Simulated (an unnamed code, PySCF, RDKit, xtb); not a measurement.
# Which structure has the formula CHF2OSi+?, part 2 of 2

Given the formula CHF2OSi+ (charge +1) and nothing else, which arrangement of the atoms is the most stable in the gas at 298.15 K, and what are its properties?

xtb, the unnamed code and PySCF; isolated molecules. The steps go on from the part before.

**12. Free energies and the winner**

Energies in kcal/mol from c185a; G adds the thermal terms to the CCSD(T)/def2-SVP + MP2/def2-TZVPP - MP2/def2-SVP energy. The columns left of the relaxed level are at the tight-binding geometries.

```tsv
label	SMILES	spin	GFN2-xTB	HF/STO-3G	r2SCAN-D4/def2-SVP	PBE0-D3(BJ)/def2-SVP	HF/def2-SVP	MP2/def2-SVP	CCSD(T)/def2-SVP + MP2/def2-TZVPP - MP2/def2-SVP	G	share at equilibrium	T1
c185a	O=[C+][SiH](F)F	singlet	0.0	0.0	0.0	0.0	0.0	0.0	0.0	0.0	100.0 %	0.016
c881	F[CH+]O[Si]F	singlet	14.0	-6.8	24.9	19.8	28.0	36.3	38.3	38.5	< 0.1 %	0.018
c764a	O=C[Si+](F)F	singlet	18.8	35.6	32.2	30.3	47.3	43.2	39.6	39.7	< 0.1 %	0.020
```

Lowest found: c185a, `O=[C+][SiH](F)F`, a singlet of point group Cs. Bond lengths: C1–O4 1.112 Å, C1–Si5 2.050 Å, F2–Si5 1.575 Å, F3–Si5 1.575 Å, Si5–H6 1.460 Å. Angles: O4–C1–Si5 178.6°, C1–Si5–F2 97.0°, C1–Si5–F3 97.0°, F2–Si5–F3 114.7°, C1–Si5–H6 106.1°, F2–Si5–H6 118.1°, F3–Si5–H6 118.1°.

```xyz
6

C    -2.3769    0.0219    0.0154
F    -0.8079   -2.1363    0.6093
F    -0.4450   -0.8767   -1.6971
O    -3.4070    0.4346    0.0787
Si   -0.4951   -0.7790   -0.1259
H     0.3980    0.1698    0.5328
```

**13. Density, orbitals and dipole (PBE0/def2-TZVPD)**

File input.yaml:

```yaml
crystal:
  periodic: [false, false, false]
  atoms:
    - {symbol: C, position_ang: [-2.376881, 0.021899, 0.015409]}
    - {symbol: F, position_ang: [-0.807908, -2.136311, 0.609315]}
    - {symbol: F, position_ang: [-0.444987, -0.876705, -1.697067]}
    - {symbol: O, position_ang: [-3.406980, 0.434627, 0.078727]}
    - {symbol: Si, position_ang: [-0.495084, -0.779023, -0.125897]}
    - {symbol: H, position_ang: [0.398019, 0.169816, 0.532835]}
basis:
  gaussian:
    orbitals: def2-TZVPD
total_charge: 1
hamiltonian:
  xc: pbe0
output: {forces: true, orbitals: {seedname: orbitals}}
```

Command:

```sh
$ dft run input.yaml --threads 1 --pin off --max-ram 2610MiB --events-out events.jsonl --progress --plain --runs-dir runs
```

Log, shortened:

```text
Warning: RAYON_NUM_THREADS=1 ignored (pool sized by the plan → 1); use --threads N
Functional definition: PBE0
  name "PBE0"
[...]
1099 factors; their error is unknown
[...]
mean field -16398.05735871 eV, -602.6174929300 hartree, gradient 8.8e-6 eV, S^2 0.000000; 0 other end points of the search recorded, 0 dependent functions left out
[...]
reference -16398.05739726 eV, -602.6174943468 hartree; 23, 23 occupied and 186, 186 virtual orbitals, 1099 factors
Total energy: -16398.05739726 eV, -602.6174943468 hartree
Atom 0 at    -2.376881     0.021899     0.015409 Å, force    -0.548391     0.214117     0.030646 eV/Å
Atom 1 at    -0.807908    -2.136311     0.609315 Å, force     0.260405     0.992792    -0.531901 eV/Å
Atom 2 at    -0.444987    -0.876705    -1.697067 Å, force    -0.004839     0.072193     1.153746 eV/Å
Atom 3 at    -3.406980     0.434627     0.078727 Å, force     0.609795    -0.235212    -0.032505 eV/Å
Atom 4 at    -0.495084    -0.779023    -0.125897 Å, force    -0.295972    -0.991182    -0.587896 eV/Å
Atom 5 at     0.398019     0.169816     0.532835 Å, force    -0.020999    -0.052709    -0.032091 eV/Å
Dipole moment:    -0.030562     0.572577     0.307898 e Å
```

It took 9.9 s on 1 thread of Arm Neoverse V1, shared host.

**14. Frequencies after a tight-binding relaxation (GFN2-xTB)**

File start.xyz:

```xyz
6
c185a
C     -2.376881     0.021899     0.015409
F     -0.807908    -2.136311     0.609315
F     -0.444987    -0.876705    -1.697067
O     -3.406980     0.434627     0.078727
Si    -0.495084    -0.779023    -0.125897
H      0.398019     0.169816     0.532835
```

Command:

```sh
$ xtb start.xyz --gfn 2 --ohess tight --chrg 1
```

Log, shortened:

```text
* xtb version 6.7.1
[...]
          :  # basis functions                  27          :
[...]
          :  # electrons                        28          :
[...]
          :  Hamiltonian                  GFN2-xTB          :
[...]
          :  net charge                          1          :
          :  unpaired electrons                  0          :
[...]
   *** convergence criteria satisfied after 11 iterations ***
[...]
   *** GEOMETRY OPTIMIZATION CONVERGED AFTER 8 ITERATIONS ***
[...]
   *** convergence criteria satisfied after 3 iterations ***
[...]
         ::                     SUMMARY                     ::
         :::::::::::::::::::::::::::::::::::::::::::::::::::::
         :: total energy             -17.487627752368 Eh    ::
         :: gradient norm              0.000234426258 Eh/a0 ::
         :: HOMO-LUMO gap              3.951565313111 eV    ::
         ::.................................................::
         :: SCC energy               -17.623829583651 Eh    ::
         :: -> isotropic ES            0.166499004896 Eh    ::
         :: -> anisotropic ES         -0.005832828346 Eh    ::
         :: -> anisotropic XC         -0.001982560758 Eh    ::
         :: -> dispersion             -0.002526207399 Eh    ::
         :: repulsion energy           0.136201831283 Eh    ::
         :: add. restraining           0.000000000000 Eh    ::
         :: total charge               1.000000000000 e     ::
         :::::::::::::::::::::::::::::::::::::::::::::::::::::
[...]
        14        2.0000           -0.7182254             -19.5439 (HOMO)
        15                         -0.5730081             -15.5923 (LUMO)
[...]
     #   Z          covCN         q      C6AA      α(0)
     1   6          1.683     0.223    26.211     8.297
     2   9          0.705    -0.110    10.362     3.801
     3   9          0.705    -0.110    10.362     3.801
     4   8          0.856     0.198    12.705     4.779
     5  14          3.164     0.675   140.532    25.185
     6   1          0.926     0.124     1.580     1.966
[...]
          | TOTAL ENERGY              -17.487627752368 Eh   |
          | TOTAL ENTHALPY            -17.458871427726 Eh   |
          | TOTAL FREE ENERGY         -17.496999721572 Eh   |
          | GRADIENT NORM               0.000234346741 Eh/α |
[...]
```

**15. Electronic excitations (TD-B3LYP/def2-SVPD)**

An in-house driver calls PySCF's response routines at TD-B3LYP/def2-SVPD; it has no typed input.

Log:

```text
coarse grid: 6592 points
cycle   1  E = -602.3152848861  dE =  9.784e-01  |g| = 9.618e-01  |ddm| = 3.152e+00
cycle   2  E = -601.4692933645  dE =  8.460e-01  |g| = 2.370e+00  |ddm| = 2.441e+00
cycle   3  E = -602.4957161729  dE = -1.026e+00  |g| = 2.712e-01  |ddm| = 1.586e+00
cycle   4  E = -602.5065195129  dE = -1.080e-02  |g| = 1.143e-01  |ddm| = 2.607e-01
cycle   5  E = -602.5087869665  dE = -2.267e-03  |g| = 1.415e-02  |ddm| = 1.008e-01
cycle   6  E = -602.5088245072  dE = -3.754e-05  |g| = 1.882e-03  |ddm| = 2.093e-02
cycle   7  E = -602.5088252513  dE = -7.441e-07  |g| = 2.788e-04  |ddm| = 1.807e-03
final grid: 62928 points
cycle   8  E = -602.5943185585  dE = -7.592e-06  |g| = 5.393e-03  |ddm| = 2.315e-02
cycle   9  E = -602.5942947647  dE =  2.379e-05  |g| = 1.265e-02  |ddm| = 1.085e-02
cycle  10  E = -602.5943234773  dE = -2.871e-05  |g| = 1.118e-03  |ddm| = 7.745e-03
cycle  11  E = -602.5943236908  dE = -2.135e-07  |g| = 1.833e-04  |ddm| = 8.824e-04
cycle  12  E = -602.5943236961  dE = -5.290e-09  |g| = 3.907e-05  |ddm| = 1.653e-04
cycle  13  E = -602.5943236965  dE = -3.349e-10  |g| = 6.432e-06  |ddm| = 4.465e-05
converged SCF energy = -602.5943236965

Static polarisability (au): isotropic 31.117, principal 27.448 27.679 38.223

Singlet excitations
state   eV       nm        f      main configurations
  1   7.1355    173.8   0.01177   H->L 0.99
  2   7.1796    172.7   0.00007   H->L+1 1.00
  3   8.0717    153.6   0.00141   H-1->L 0.95
  4   8.1407    152.3   0.00272   H-1->L+1 0.97
  5   8.3114    149.2   0.00014   H-3->L 0.96
  6   8.3574    148.4   0.00728   H-2->L 0.92
  7   8.5107    145.7   0.03315   H-3->L+1 0.88
  8   8.5279    145.4   0.02171   H-2->L+1 0.92

Triplet excitations (Tamm-Dancoff, eV): 6.5971 6.7160 7.5674
```

The roots found:

```tsv
excited state	energy (eV)	strength
1	7.136	0.0118
2	7.180	0.0001
3	8.072	0.0014
4	8.141	0.0027
5	8.311	0.0001
6	8.357	0.0073
7	8.511	0.0331
8	8.528	0.0217
```

**16. NMR shieldings (GIAO PBE0/pcSseg-1)**

An in-house driver calls PySCF's response routines at GIAO PBE0/pcSseg-1; it has no typed input.

Log:

```text
coarse grid: 6592 points
cycle   1  E = -602.1811108138  dE =  9.796e-01  |g| = 9.642e-01  |ddm| = 2.360e+00
cycle   2  E = -601.5400613290  dE =  6.410e-01  |g| = 2.167e+00  |ddm| = 1.623e+00
cycle   3  E = -602.3544054433  dE = -8.143e-01  |g| = 2.718e-01  |ddm| = 1.008e+00
cycle   4  E = -602.3650074233  dE = -1.060e-02  |g| = 9.520e-02  |ddm| = 1.625e-01
cycle   5  E = -602.3664989950  dE = -1.492e-03  |g| = 1.311e-02  |ddm| = 4.801e-02
cycle   6  E = -602.3665236447  dE = -2.465e-05  |g| = 1.535e-03  |ddm| = 9.658e-03
cycle   7  E = -602.3665240896  dE = -4.449e-07  |g| = 1.881e-04  |ddm| = 9.528e-04
final grid: 62928 points
cycle   8  E = -602.4190973771  dE =  1.209e-06  |g| = 1.196e-02  |ddm| = 1.177e-02
cycle   9  E = -602.4189834535  dE =  1.139e-04  |g| = 2.793e-02  |ddm| = 1.514e-02
cycle  10  E = -602.4191222066  dE = -1.388e-04  |g| = 4.467e-04  |ddm| = 1.090e-02
cycle  11  E = -602.4191222353  dE = -2.872e-08  |g| = 2.020e-04  |ddm| = 3.244e-04
cycle  12  E = -602.4191222412  dE = -5.888e-09  |g| = 4.195e-05  |ddm| = 1.114e-04
cycle  13  E = -602.4191222414  dE = -2.793e-10  |g| = 7.641e-06  |ddm| = 2.774e-05
converged SCF energy = -602.4191222414

GIAO shielding tensors (ppm)
atom      isotropic    diamagn.    paramagn.     s11        s22        s33       span
  0 C       27.332     263.830    -236.498    -97.745    -96.285    276.026    373.771
  1 F      299.302     463.572    -164.270    209.014    316.384    372.507    163.493
  2 F      299.305     464.782    -165.477    209.020    316.383    372.511    163.491
  3 O      -76.601     395.377    -471.978   -308.599   -303.289    382.085    690.684
  4 Si     404.486     873.976    -469.490    315.616    420.624    477.219    161.603
  5 H       25.325      25.990      -0.665     22.290     22.379     31.307      9.017
```

Isotropic shieldings, averaged over atoms that the bond graph makes equivalent (absolute, not shifts):

```tsv
atoms	shielding (ppm)
C1	27.3
F2, F3	299.3
O4	-76.6
Si5	404.5
H6	25.33
```

**17. One electron fewer at the same geometry (PBE0/def2-TZVPD)**

input.yaml: that of step 13 with these lines changed.

```diff
@@ -12,5 +12,7 @@
     orbitals: def2-TZVPD
-total_charge: 1
+total_charge: 2
+magnetization:
+  spin_polarized: true
+  initial_magnetization: 1
 hamiltonian:
   xc: pbe0
-output: {forces: true, orbitals: {seedname: orbitals}}
```

Command:

```sh
$ dft run input.yaml --threads 1 --pin off --max-ram 2610MiB --events-out events.jsonl --progress --plain --runs-dir runs
```

Log:

```text
Warning: RAYON_NUM_THREADS=1 ignored (pool sized by the plan → 1); use --threads N
[... 2 set-up lines as earlier in the session ...]
  parameter a = 0.25
  parameter kappa = 0.804
  parameter beta = 0.06672455060314922
  exchange = (1 - a)*pbe_x(kappa = kappa, mu = beta*pi^2/3) + a*exact_x
  correlation = pbe_c(beta = beta)
1099 factors; their error is unknown
mean field evaluation 1: about -16353.3034 eV, gradient 9.0e1 eV
mean field evaluation 2: about -16204.5786 eV, gradient 2.2e2 eV
mean field evaluation 4: about -16377.1065 eV, gradient 1.3e1 eV
mean field evaluation 8: about -16377.7409 eV, gradient 2.8e-1 eV
mean field evaluation 16: about -16377.7767 eV, gradient 5.2e-3 eV
mean field evaluation 32: about -16376.9771 eV, gradient 9.0e0 eV
mean field -16377.77666822 eV, -601.8721913014 hartree, gradient 3.1e-5 eV, S^2 0.761060; 3 other end points of the search recorded, 0 dependent functions left out
reference -16377.77670035 eV, -601.8721924822 hartree; 23, 22 occupied and 186, 187 virtual orbitals, 1099 factors
Total energy: -16377.77670035 eV, -601.8721924822 hartree
```

Run time: 22 s. Hardware: 1 thread of Arm Neoverse V1, shared host; peak memory 0.54 GiB.

Difference from the parent: 20.28 eV.

**18. One electron more at the same geometry (PBE0/def2-TZVPD)**

input.yaml: that of step 17 with these lines changed.

```diff
@@ -12,3 +12,2 @@
     orbitals: def2-TZVPD
-total_charge: 2
 magnetization:
@@ -18 +17,3 @@
   xc: pbe0
+scf:
+  lower_state_search: "off"
```

Command:

```sh
$ dft run input.yaml --threads 1 --pin off --max-ram 2610MiB --events-out events.jsonl --progress --plain --runs-dir runs
```

Log, shortened:

```text
Warning: RAYON_NUM_THREADS=1 ignored (pool sized by the plan → 1); use --threads N
[... 2 set-up lines as earlier in the session ...]
[...]
1099 factors; their error is unknown
[...]
mean field -16404.50912944 eV, -602.8545911311 hartree, gradient 3.6e-6 eV, S^2 0.753106; 0 other end points of the search recorded, 0 dependent functions left out
reference -16404.50917868 eV, -602.8545929408 hartree; 24, 23 occupied and 185, 186 virtual orbitals, 1099 factors
Total energy: -16404.50917868 eV, -602.8545929408 hartree
Checks for a lower state left out: stability, starts, cluster_reference, orbital_swaps, neighbouring_geometries, increment
```

Wall time 9.6 s (1 thread of Arm Neoverse V1, shared host).

Parent less the species with the added electron: 6.45 eV.

**19. The triplet at the same geometry (PBE0/def2-TZVPD)**

input.yaml: that of step 18 with these lines changed.

```diff
@@ -12,8 +12,7 @@
     orbitals: def2-TZVPD
+total_charge: 1
 magnetization:
   spin_polarized: true
-  initial_magnetization: 1
+  initial_magnetization: 2
 hamiltonian:
   xc: pbe0
-scf:
-  lower_state_search: "off"
```

Command:

```sh
$ dft run input.yaml --threads 1 --pin off --max-ram 2610MiB --events-out events.jsonl --progress --plain --runs-dir runs
```

Log, shortened:

```text
Warning: RAYON_NUM_THREADS=1 ignored (pool sized by the plan → 1); use --threads N
[... 7 set-up lines as earlier in the session ...]
1099 factors; their error is unknown
mean field evaluation 1: about -16374.6994 eV, gradient 6.8e1 eV
mean field evaluation 2: about -16290.0118 eV, gradient 1.5e2 eV
mean field evaluation 4: about -16382.0964 eV, gradient 4.1e1 eV
mean field evaluation 8: about -16390.7258 eV, gradient 1.2e0 eV
mean field evaluation 16: about -16390.7811 eV, gradient 1.3e-2 eV
mean field evaluation 32: about -16390.8372 eV, gradient 1.2e0 eV
mean field evaluation 64: about -16390.9012 eV, gradient 1.6e-6 eV
mean field -16390.90120142 eV, -602.3545090001 hartree, gradient 1.6e-6 eV, S^2 2.011568; 5 other end points of the search recorded, 0 dependent functions left out
reference -16390.90124123 eV, -602.3545104634 hartree; 24, 22 occupied and 185, 187 virtual orbitals, 1099 factors
Total energy: -16390.90124123 eV, -602.3545104634 hartree
```

It took 69 s on 1 thread of Arm Neoverse V1, shared host; peak memory 0.78 GiB.

It lies 7.16 eV above the singlet.

**20. Stability of the closed-shell solution (PBE0/def2-SVP)**

File calc.py:

```python
from pyscf import gto, dft

system = gto.M(
    atom=[
    ('C', (-2.376881, 0.021899, 0.015409)),
    ('F', (-0.807908, -2.136311, 0.609315)),
    ('F', (-0.444987, -0.876705, -1.697067)),
    ('O', (-3.406980, 0.434627, 0.078727)),
    ('Si', (-0.495084, -0.779023, -0.125897)),
    ('H', (0.398019, 0.169816, 0.532835)),
],
    verbose=3,
    spin=0,
    charge=1,
    max_memory=1860,
    basis='def2-svp',
)

ks = dft.RKS(system)
ks.xc = 'pbe0'
ks = ks.density_fit(auxbasis='def2-universal-jkfit')
ks.max_cycle = 100
ks.grids.level = 3
ks.kernel()
if not ks.converged:
    ks = ks.newton().run(ks.mo_coeff, ks.mo_occ)

etot = ks.e_tot
print('E = %.10f Eh' % etot)
mo_i, mo_e, stable_i, stable_e = ks.stability(internal=True, external=True, return_status=True)
print('stable: internal', stable_i, 'external', stable_e)
```

Command:

```sh
$ OMP_NUM_THREADS=1 python calc.py
```

Log:

```text
converged SCF energy = -602.116230193614
E = -602.1162301936 Eh
<class 'pyscf.df.df_jk.DFRKS'> wavefunction is stable in the internal stability analysis
<class 'pyscf.df.df_jk.DFRKS'> wavefunction is stable in the real -> complex stability analysis
<class 'pyscf.df.df_jk.DFRKS'> wavefunction is stable in the RHF/RKS -> UHF/UKS stability analysis
stable: internal True external True
```

**21. Results**

What follows sums up all 2 parts.

```
                                                       quantity                                                                    value
                                         lowest structure found                                             O=[C+][SiH](F)F, singlet, Cs
                                                  next finalist                         F[CH+]O[Si]F, singlet, 38.5 kcal/mol higher in G
                      share at equilibrium, among the finalists                                                                  100.0 %
                                                         funnel  35 starts, 23 minima at GFN2-xTB, 8 screening runs, 3 relaxed, 3 ranked
harmonic wavenumbers, lowest and highest (PBE0-D3(BJ)/def2-SVP)                                                        113 and 2430 cm⁻¹
                            rotational constants, same geometry                                            0.2089, 0.09248, 0.07164 cm⁻¹
                                  HOMO energy (PBE0/def2-TZVPD)                                                                -17.65 eV
                                  LUMO energy (PBE0/def2-TZVPD)                                                                 -8.91 eV
                                HOMO–LUMO gap (PBE0/def2-TZVPD)                                                                  8.74 eV
                         lowest excitation (TD-B3LYP/def2-SVPD)                                                      7.14 eV (f = 0.012)
                   strongest of the states computed, same level                                                      8.51 eV (f = 0.033)
            lowest triplet excitation, same level, Tamm-Dancoff                                                                  6.60 eV
                                     vertical ionisation energy                                                                 20.28 eV
                 vertical recombination energy (electron added)                                                                  6.45 eV
                                  vertical triplet less singlet                                                                 +7.16 eV
```

What this shows: The lowest structure found is `O=[C+][SiH](F)F`. Among the finalists first place is clear (38.5 kcal/mol); structures outside the list aren't covered. GFN2-xTB, r2SCAN-D4/def2-SVP, PBE0-D3(BJ)/def2-SVP, HF/def2-SVP and MP2/def2-SVP already put its bonding pattern lowest among the structures in one piece; HF/STO-3G favours the singlet FC(F)[O+]=[Si] (c918a, not a finalist). Lowest found is not proven lowest: the search is finite, and each finalist counts with one conformer. Patterns outside the rules of the enumeration were met only by chance.
